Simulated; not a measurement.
# GaP (oS8 Cmcm): the structure under pressure

Method: DFT PBEsol, scalar-relativistic, plane waves, PAW.

## 1. The structure to begin with

Symmetry: Cmcm, No. 63, orthorhombic system. Conventional cell: a = 4.700 Å, b = 4.950 Å, c = 4.700 Å, α = 90.00°, β = 90.00°, γ = 90.00°. Ga (site symmetry m2m) has 6 P at 2.35 to 2.53 Å as nearest neighbours. P (site symmetry m2m) has 6 Ga at 2.35 to 2.53 Å as nearest neighbours.

As a file:

```
Ga P
1.0
     2.35000   -2.47500    0.00000
     2.35000    2.47500    0.00000
     0.00000    0.00000    4.70000
Ga P
2 2
Direct
  0.35000 0.65000 0.25000
  0.65000 0.35000 0.75000
  0.84000 0.16000 0.25000
  0.16000 0.84000 0.75000
```

## 2. Cell and atoms relaxed at 24 GPa

The input, input.yaml:

```yaml
crystal:
  lattice:
    - [2.35, -2.475, 0.0]
    - [2.35, 2.475, 0.0]
    - [0.0, 0.0, 4.7]
  atoms:
    - { symbol: Ga, position: [0.35, 0.65, 0.25] }
    - { symbol: Ga, position: [0.65, 0.35, 0.75] }
    - { symbol: P, position: [0.84, 0.16, 0.25] }
    - { symbol: P, position: [0.16, 0.84, 0.75] }
scf:
  occupations: { method: gaussian, width: 0.1 }
output:
  forces: true
  stress: true
  eigenvalues: true
  write_density: true
  write_potential: true
  elf: true
  volumetric_format: npy
hamiltonian:
  xc: pbesol
basis:
  ecutwfc: 500
kpoints:
  mp_grid: { grid: [14, 14, 12] }
relax:
  f_tol: 0.005
  max_steps: 60
  cell: { stress_tol: 0.05, p_target: 24 }
```

Launch:

```sh
> dft run input.yaml --threads 4 --pin off --max-ram 10240MiB --backend cpu --events-out ev --progress --plain --runs-dir out
```

Q: Estimate wall time and peak memory on 4 threads of Intel Xeon at 2.70GHz, shared host.

About 1.7 min, with a peak of 0.84 GiB.
